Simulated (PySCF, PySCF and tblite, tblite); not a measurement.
# C2H10N3PSi: a scan of pyramidal angle, part 2 of 3

PySCF and tblite. Atoms count from 0. Earlier steps stand in the parts before.

## (6) Shieldings, coordinate held at -0.3: CAM-B3LYP/pcSseg-1 in acetone

The job: settings as JSON, then the geometry in Å.

```
{"job": {"kind": "nmr", "xc": "CAM-B3LYP", "basis": "pcSseg-1", "solvent": "acetone", "every": 1, "pop": false}, "charge": 0, "multiplicity": 1}
C      3.414887     0.083812    -0.280210
N      2.193942     0.278709    -0.024210
N      1.252519    -0.540942    -0.479420
Si    -0.335713    -0.365491     0.188691
P     -0.072571     1.575360     1.130075
N     -1.450895    -0.573046    -1.099049
C     -2.872215    -0.516046    -0.865838
H      4.130530     0.792384     0.094787
H      3.780122    -0.763365    -0.865535
H      1.557114    -1.363855    -0.996284
H     -0.659954    -1.435573     1.139959
H      1.076408     2.236547     1.334621
H     -1.094365     2.307996     1.620583
H     -1.209302    -0.174248    -1.995429
H     -3.408221    -0.990885    -1.688501
H     -3.095872    -1.051766     0.053516
H     -3.235634     0.511515    -0.755060
```

What it wrote:

```text
coarse grid: 14808 points
cycle   1  E = -877.0542533152  dE =  9.957e-01  |g| = 4.159e-01  |ddm| = 3.735e+00
cycle   2  E = -877.0697593428  dE = -1.551e-02  |g| = 3.719e-01  |ddm| = 7.040e-01
cycle   3  E = -877.0962443992  dE = -2.649e-02  |g| = 7.034e-02  |ddm| = 3.455e-01
cycle   4  E = -877.0972527175  dE = -1.008e-03  |g| = 1.855e-02  |ddm| = 7.187e-02
cycle   5  E = -877.0973282661  dE = -7.555e-05  |g| = 4.956e-03  |ddm| = 2.274e-02
cycle   6  E = -877.0973336888  dE = -5.423e-06  |g| = 2.081e-03  |ddm| = 6.100e-03
final grid: 132968 points
cycle   7  E = -877.1412697440  dE = -2.162e-05  |g| = 4.408e-03  |ddm| = 1.253e-02
cycle   8  E = -877.1412702671  dE = -5.231e-07  |g| = 4.222e-03  |ddm| = 6.869e-03
cycle   9  E = -877.1412740338  dE = -3.767e-06  |g| = 5.918e-04  |ddm| = 3.267e-03
cycle  10  E = -877.1412740991  dE = -6.526e-08  |g| = 1.503e-04  |ddm| = 5.082e-04
cycle  11  E = -877.1412741043  dE = -5.261e-09  |g| = 6.405e-05  |ddm| = 1.786e-04
cycle  12  E = -877.1412741052  dE = -8.304e-10  |g| = 1.645e-05  |ddm| = 5.501e-05
converged SCF energy = -877.1412741052

GIAO shielding tensors (ppm)
atom      isotropic    diamagn.    paramagn.     s11        s22        s33       span
  0 C       56.035     252.208    -196.173    -44.439     88.679    123.865    168.304
  1 N     -128.446     328.766    -457.212   -463.292   -142.440    220.394    683.686
  2 N      129.757     323.287    -193.530     54.164    130.931    204.176    150.012
  3 Si     362.866     880.253    -517.387    318.193    358.395    412.011     93.818
  4 P      605.027     972.072    -367.045    484.184    605.005    725.894    241.710
  5 N      223.574     326.054    -102.480    193.170    209.616    267.935     74.765
  6 C      157.820     240.384     -82.564    133.648    154.218    185.594     51.946
  7 H       25.885      29.777      -3.893     23.819     24.278     29.557      5.739
  8 H       25.032      30.078      -5.046     22.053     24.134     28.909      6.856
  9 H       26.041      34.331      -8.291     21.941     25.398     30.783      8.843
 10 H       25.986      30.705      -4.719     21.835     24.848     31.274      9.439
 11 H       29.308      32.507      -3.199     21.709     28.002     38.214     16.505
 12 H       30.180      32.155      -1.975     23.845     26.721     39.974     16.129
 13 H       30.710      34.187      -3.477     22.379     29.725     40.025     17.646
 14 H       28.866      26.133       2.733     23.570     26.630     36.398     12.828
 15 H       29.163      28.136       1.027     25.323     27.339     34.827      9.504
 16 H       28.977      27.923       1.054     23.215     28.087     35.630     12.415
```

It took 31 s on 1 thread of Arm Neoverse V2, shared host; peak memory 0.99 GiB.

This run: HOMO -7.07 eV, LUMO 1.08 eV; dipole 2.70 D.

## (7) Shieldings, coordinate held at -59.5: CAM-B3LYP/pcSseg-1 in acetone

The job: settings as JSON, then the geometry in Å.

```
{"job": {"kind": "nmr", "xc": "CAM-B3LYP", "basis": "pcSseg-1", "solvent": "acetone", "every": 1, "pop": false}, "charge": 0, "multiplicity": 1}
C      3.423602     0.153051    -0.449523
N      2.211873     0.372803    -0.174208
N      1.271353    -0.548420    -0.370611
Si    -0.316794    -0.159280     0.220310
P      0.170659     1.969362     0.799917
N     -1.412099    -0.538634    -1.056711
C     -2.843713    -0.488971    -0.875978
H      4.129953     0.945010    -0.281090
H      3.785984    -0.796304    -0.850727
H      1.569585    -1.452410    -0.732372
H     -0.714985    -1.073182     1.300059
H      0.605639     1.376988     1.979665
H     -1.054814     1.961274     1.474163
H     -1.152307    -0.229906    -1.982711
H     -3.335821    -1.076002    -1.652682
H     -3.087621    -0.917413     0.093396
H     -3.238077     0.532603    -0.906716
```

What it wrote:

```text
coarse grid: 14808 points
cycle   1  E = -877.0813283766  dE =  8.805e-01  |g| = 4.177e-01  |ddm| = 3.667e+00
cycle   2  E = -877.0940133121  dE = -1.268e-02  |g| = 3.869e-01  |ddm| = 7.029e-01
cycle   3  E = -877.1232412861  dE = -2.923e-02  |g| = 6.673e-02  |ddm| = 3.420e-01
cycle   4  E = -877.1241624387  dE = -9.212e-04  |g| = 1.807e-02  |ddm| = 7.466e-02
cycle   5  E = -877.1242378127  dE = -7.537e-05  |g| = 5.851e-03  |ddm| = 2.403e-02
cycle   6  E = -877.1242453925  dE = -7.580e-06  |g| = 2.470e-03  |ddm| = 7.408e-03
final grid: 132968 points
cycle   7  E = -877.1678985990  dE = -2.023e-05  |g| = 4.544e-03  |ddm| = 1.227e-02
cycle   8  E = -877.1678983189  dE =  2.801e-07  |g| = 4.780e-03  |ddm| = 6.863e-03
cycle   9  E = -877.1679030867  dE = -4.768e-06  |g| = 6.659e-04  |ddm| = 3.489e-03
cycle  10  E = -877.1679031724  dE = -8.571e-08  |g| = 1.495e-04  |ddm| = 5.334e-04
cycle  11  E = -877.1679031776  dE = -5.200e-09  |g| = 7.176e-05  |ddm| = 1.968e-04
cycle  12  E = -877.1679031786  dE = -1.065e-09  |g| = 1.595e-05  |ddm| = 6.123e-05
cycle  13  E = -877.1679031787  dE = -7.572e-11  |g| = 5.403e-06  |ddm| = 2.487e-05
converged SCF energy = -877.1679031787

GIAO shielding tensors (ppm)
atom      isotropic    diamagn.    paramagn.     s11        s22        s33       span
  0 C       57.776     252.037    -194.262    -41.855     90.738    124.443    166.298
  1 N     -134.149     328.472    -462.620   -471.148   -148.121    216.824    687.971
  2 N      119.872     323.628    -203.756     49.300    129.385    180.930    131.630
  3 Si     337.200     881.273    -544.072    289.952    349.524    372.125     82.174
  4 P      643.441     967.973    -324.532    570.369    656.005    703.949    133.579
  5 N      230.745     325.515     -94.770    203.558    220.615    268.062     64.504
  6 C      156.545     240.215     -83.670    131.984    152.063    185.588     53.604
  7 H       25.833      29.548      -3.716     23.676     24.276     29.547      5.871
  8 H       24.969      30.123      -5.155     22.130     23.810     28.966      6.836
  9 H       25.798      34.777      -8.979     21.843     25.297     30.254      8.412
 10 H       26.248      31.774      -5.526     22.749     24.603     31.393      8.644
 11 H       31.386      31.202       0.184     26.652     28.353     39.151     12.499
 12 H       31.663      31.307       0.356     26.629     28.420     39.941     13.312
 13 H       31.105      34.247      -3.142     22.381     30.537     40.398     18.017
 14 H       28.858      26.423       2.435     23.538     26.728     36.307     12.770
 15 H       29.074      28.467       0.607     25.348     27.224     34.651      9.303
 16 H       28.953      27.725       1.228     23.356     27.751     35.752     12.396
```

Wall time 32 s (1 thread of Arm Neoverse V2, shared host); peak memory 1.1 GiB.

In short: HOMO -7.87 eV, LUMO 1.42 eV; dipole 2.98 D.

## (8) Shieldings, coordinate held at 39.7: CAM-B3LYP/pcSseg-1 in acetone

The job: settings as JSON, then the geometry in Å.

```
{"job": {"kind": "nmr", "xc": "CAM-B3LYP", "basis": "pcSseg-1", "solvent": "acetone", "every": 1, "pop": false}, "charge": 0, "multiplicity": 1}
C      3.408746     0.050975    -0.240266
N      2.191939     0.267749     0.014410
N      1.227315    -0.509773    -0.471075
Si    -0.345260    -0.300932     0.236429
P      0.202500     1.451031     1.479457
N     -1.438113    -0.483201    -1.084397
C     -2.869305    -0.515961    -0.908264
H      4.138598     0.730847     0.159344
H      3.755862    -0.787801    -0.848282
H      1.512009    -1.317515    -1.023467
H     -0.706674    -1.367367     1.177578
H      0.774722     2.423715     0.700299
H     -0.957901     2.084275     1.880652
H     -1.181332    -0.090130    -1.978725
H     -3.333380    -1.098663    -1.705991
H     -3.092046    -0.990798     0.043860
H     -3.315259     0.484531    -0.903805
```

What it wrote:

```text
coarse grid: 14808 points
cycle   1  E = -877.0824466692  dE =  9.027e-01  |g| = 4.134e-01  |ddm| = 3.687e+00
cycle   2  E = -877.0969262001  dE = -1.448e-02  |g| = 3.752e-01  |ddm| = 6.932e-01
cycle   3  E = -877.1241181862  dE = -2.719e-02  |g| = 7.005e-02  |ddm| = 3.299e-01
cycle   4  E = -877.1251371639  dE = -1.019e-03  |g| = 1.830e-02  |ddm| = 7.289e-02
cycle   5  E = -877.1252130031  dE = -7.584e-05  |g| = 5.335e-03  |ddm| = 2.368e-02
cycle   6  E = -877.1252193842  dE = -6.381e-06  |g| = 2.215e-03  |ddm| = 6.559e-03
final grid: 132968 points
cycle   7  E = -877.1691315504  dE = -2.099e-05  |g| = 4.392e-03  |ddm| = 1.196e-02
cycle   8  E = -877.1691318368  dE = -2.864e-07  |g| = 4.340e-03  |ddm| = 6.556e-03
cycle   9  E = -877.1691357972  dE = -3.960e-06  |g| = 6.156e-04  |ddm| = 3.202e-03
cycle  10  E = -877.1691358690  dE = -7.180e-08  |g| = 1.477e-04  |ddm| = 5.157e-04
cycle  11  E = -877.1691358742  dE = -5.153e-09  |g| = 6.719e-05  |ddm| = 1.816e-04
cycle  12  E = -877.1691358751  dE = -9.213e-10  |g| = 1.629e-05  |ddm| = 5.667e-05
converged SCF energy = -877.1691358751

GIAO shielding tensors (ppm)
atom      isotropic    diamagn.    paramagn.     s11        s22        s33       span
  0 C       57.211     252.075    -194.865    -42.437     89.546    124.523    166.960
  1 N     -133.954     328.920    -462.874   -471.651   -145.388    215.178    686.828
  2 N      126.261     322.999    -196.738     50.018    125.396    203.370    153.352
  3 Si     350.555     880.411    -529.856    281.419    361.878    408.369    126.950
  4 P      558.012     968.833    -410.821    498.460    575.435    600.140    101.681
  5 N      229.789     325.669     -95.881    202.850    223.380    263.137     60.287
  6 C      156.833     239.632     -82.800    132.003    152.885    185.610     53.607
  7 H       25.860      29.639      -3.779     23.795     24.321     29.463      5.668
  8 H       25.045      30.083      -5.038     22.175     24.083     28.877      6.702
  9 H       25.920      34.543      -8.622     21.776     25.616     30.369      8.592
 10 H       26.387      30.975      -4.588     22.430     25.294     31.438      9.008
 11 H       29.729      32.048      -2.320     24.130     27.946     37.110     12.981
 12 H       30.105      31.471      -1.366     25.274     26.841     38.200     12.926
 13 H       30.739      34.361      -3.622     22.065     30.152     40.000     17.935
 14 H       28.851      26.187       2.664     23.448     26.737     36.369     12.920
 15 H       29.098      28.150       0.948     25.235     27.480     34.580      9.345
 16 H       28.831      27.450       1.381     23.369     27.327     35.796     12.427
```

Wall time 31 s (1 thread of Arm Neoverse V2, shared host); peak memory 1 GiB.

This run: HOMO -7.57 eV, LUMO 1.35 eV; dipole 3.87 D.

## (9) Shieldings, coordinate held at -39.7: CAM-B3LYP/pcSseg-1 in acetone

The job: settings as JSON, then the geometry in Å.

```
{"job": {"kind": "nmr", "xc": "CAM-B3LYP", "basis": "pcSseg-1", "solvent": "acetone", "every": 1, "pop": false}, "charge": 0, "multiplicity": 1}
C      3.375572     0.166192    -0.385002
N      2.161887     0.290525    -0.059738
N      1.255291    -0.634462    -0.352253
Si    -0.343256    -0.342473     0.259286
P      0.063282     1.757000     0.823633
N     -1.424691    -0.550459    -1.062015
C     -2.855354    -0.491322    -0.887770
H      4.051446     0.960282    -0.124773
H      3.771399    -0.701814    -0.916856
H      1.569905    -1.475031    -0.831688
H     -0.720211    -1.395942     1.212076
H      0.998572     1.807812     1.826857
H     -1.051040     2.255629     1.476312
H     -1.146972    -0.147014    -1.945616
H     -3.353622    -1.018592    -1.703039
H     -3.112249    -0.976457     0.050947
H     -3.233143     0.536314    -0.854107
```

What it wrote:

```text
coarse grid: 14808 points
cycle   1  E = -877.0799766756  dE =  9.217e-01  |g| = 4.192e-01  |ddm| = 3.703e+00
cycle   2  E = -877.0946307667  dE = -1.465e-02  |g| = 3.809e-01  |ddm| = 7.425e-01
cycle   3  E = -877.1227829449  dE = -2.815e-02  |g| = 6.878e-02  |ddm| = 3.618e-01
cycle   4  E = -877.1237549173  dE = -9.720e-04  |g| = 1.801e-02  |ddm| = 7.392e-02
cycle   5  E = -877.1238283612  dE = -7.344e-05  |g| = 5.452e-03  |ddm| = 2.361e-02
cycle   6  E = -877.1238348313  dE = -6.470e-06  |g| = 2.318e-03  |ddm| = 6.545e-03
final grid: 132968 points
cycle   7  E = -877.1676700782  dE = -2.039e-05  |g| = 4.537e-03  |ddm| = 1.186e-02
cycle   8  E = -877.1676700437  dE =  3.449e-08  |g| = 4.655e-03  |ddm| = 7.059e-03
cycle   9  E = -877.1676745691  dE = -4.525e-06  |g| = 6.675e-04  |ddm| = 3.538e-03
cycle  10  E = -877.1676746548  dE = -8.576e-08  |g| = 1.521e-04  |ddm| = 5.464e-04
cycle  11  E = -877.1676746601  dE = -5.272e-09  |g| = 7.021e-05  |ddm| = 1.955e-04
cycle  12  E = -877.1676746611  dE = -1.008e-09  |g| = 1.608e-05  |ddm| = 5.889e-05
cycle  13  E = -877.1676746612  dE = -7.094e-11  |g| = 5.238e-06  |ddm| = 2.508e-05
converged SCF energy = -877.1676746612

GIAO shielding tensors (ppm)
atom      isotropic    diamagn.    paramagn.     s11        s22        s33       span
  0 C       58.379     251.934    -193.555    -41.104     91.007    125.234    166.339
  1 N     -132.633     329.492    -462.125   -472.662   -146.539    221.302    693.965
  2 N      123.340     323.109    -199.770     50.226    132.576    187.217    136.991
  3 Si     350.299     880.670    -530.371    318.208    359.369    373.321     55.112
  4 P      563.523     969.166    -405.643    512.803    572.438    605.328     92.525
  5 N      234.310     325.636     -91.326    204.891    227.836    270.204     65.313
  6 C      157.113     239.987     -82.874    132.332    153.122    185.884     53.552
  7 H       25.870      29.891      -4.021     23.765     24.313     29.532      5.766
  8 H       25.070      30.071      -5.001     22.196     23.990     29.022      6.826
  9 H       25.875      34.430      -8.555     21.889     25.218     30.516      8.627
 10 H       26.173      30.696      -4.522     22.796     24.347     31.378      8.582
 11 H       29.737      31.486      -1.749     23.779     27.897     37.535     13.755
 12 H       30.116      31.378      -1.261     24.723     27.161     38.466     13.743
 13 H       31.056      34.238      -3.182     22.459     30.268     40.440     17.981
 14 H       28.882      26.173       2.709     23.465     26.686     36.493     13.028
 15 H       29.129      28.094       1.035     25.311     27.330     34.746      9.435
 16 H       28.992      27.725       1.268     23.236     27.924     35.817     12.581
```

Run time: 33 s. Hardware: 1 thread of Arm Neoverse V2, shared host; peak memory 1.1 GiB.

This run: HOMO -7.79 eV, LUMO 1.33 eV; dipole 2.52 D.

## (10) Shieldings, coordinate held at 51.7: CAM-B3LYP/pcSseg-1 in acetone

The job: settings as JSON, then the geometry in Å.

```
{"job": {"kind": "nmr", "xc": "CAM-B3LYP", "basis": "pcSseg-1", "solvent": "acetone", "every": 1, "pop": false}, "charge": 0, "multiplicity": 1}
C      3.435973     0.048048    -0.225328
N      2.218569     0.232902     0.049094
N      1.265606    -0.576491    -0.407802
Si    -0.308810    -0.346732     0.292974
P      0.259961     1.485258     1.448577
N     -1.404020    -0.418010    -1.038492
C     -2.836085    -0.441988    -0.858815
H      4.152397     0.748420     0.162138
H      3.794863    -0.785958    -0.832713
H      1.559266    -1.381981    -0.958254
H     -0.710597    -1.461079     1.158707
H      0.361588     2.307099     0.338752
H     -1.034532     1.921096     1.718377
H     -1.145992     0.077651    -1.880549
H     -3.313305    -0.889182    -1.731954
H     -3.067184    -1.047965     0.013689
H     -3.259210     0.556269    -0.702472
```

What it wrote:

```text
coarse grid: 14808 points
cycle   1  E = -877.0879751529  dE =  8.795e-01  |g| = 4.134e-01  |ddm| = 3.669e+00
cycle   2  E = -877.1016456910  dE = -1.367e-02  |g| = 3.785e-01  |ddm| = 6.917e-01
cycle   3  E = -877.1294281826  dE = -2.778e-02  |g| = 6.868e-02  |ddm| = 3.272e-01
cycle   4  E = -877.1304117050  dE = -9.835e-04  |g| = 1.825e-02  |ddm| = 7.515e-02
cycle   5  E = -877.1304882008  dE = -7.650e-05  |g| = 5.551e-03  |ddm| = 2.412e-02
cycle   6  E = -877.1304950848  dE = -6.884e-06  |g| = 2.357e-03  |ddm| = 7.023e-03
final grid: 132968 points
cycle   7  E = -877.1745600785  dE = -2.057e-05  |g| = 4.443e-03  |ddm| = 1.249e-02
cycle   8  E = -877.1745602100  dE = -1.315e-07  |g| = 4.470e-03  |ddm| = 6.498e-03
cycle   9  E = -877.1745643996  dE = -4.190e-06  |g| = 6.433e-04  |ddm| = 3.262e-03
cycle  10  E = -877.1745644786  dE = -7.902e-08  |g| = 1.483e-04  |ddm| = 5.241e-04
cycle  11  E = -877.1745644837  dE = -5.113e-09  |g| = 6.896e-05  |ddm| = 1.835e-04
cycle  12  E = -877.1745644847  dE = -9.716e-10  |g| = 1.604e-05  |ddm| = 5.757e-05
converged SCF energy = -877.1745644847

GIAO shielding tensors (ppm)
atom      isotropic    diamagn.    paramagn.     s11        s22        s33       span
  0 C       57.720     251.904    -194.184    -41.800     90.084    124.876    166.675
  1 N     -135.072     329.032    -464.104   -469.887   -146.691    211.362    681.249
  2 N      122.644     323.227    -200.583     48.912    125.932    193.087    144.176
  3 Si     342.195     880.980    -538.786    274.555    362.070    389.959    115.404
  4 P      585.485     968.186    -382.701    524.130    597.641    634.683    110.553
  5 N      229.344     325.895     -96.550    201.525    223.030    263.478     61.952
  6 C      156.546     239.979     -83.432    132.007    152.011    185.622     53.615
  7 H       25.861      29.619      -3.758     23.743     24.310     29.529      5.785
  8 H       25.015      30.032      -5.017     22.184     23.915     28.948      6.763
  9 H       25.827      34.571      -8.744     21.758     25.397     30.326      8.568
 10 H       26.459      31.069      -4.610     22.934     24.912     31.530      8.596
 11 H       30.581      32.076      -1.495     26.224     28.073     37.446     11.222
 12 H       30.809      31.686      -0.877     26.174     27.439     38.813     12.639
 13 H       30.917      34.701      -3.783     22.355     30.307     40.091     17.736
 14 H       28.847      26.419       2.428     23.488     26.705     36.348     12.860
 15 H       29.086      28.277       0.808     25.249     27.335     34.674      9.425
 16 H       28.877      27.788       1.089     23.301     27.577     35.753     12.452
```

It took 32 s on 1 thread of Arm Neoverse V2, shared host; peak memory 1 GiB.

Key values: HOMO -7.74 eV, LUMO 1.39 eV; dipole 3.68 D.

[end of part 2 of 3]
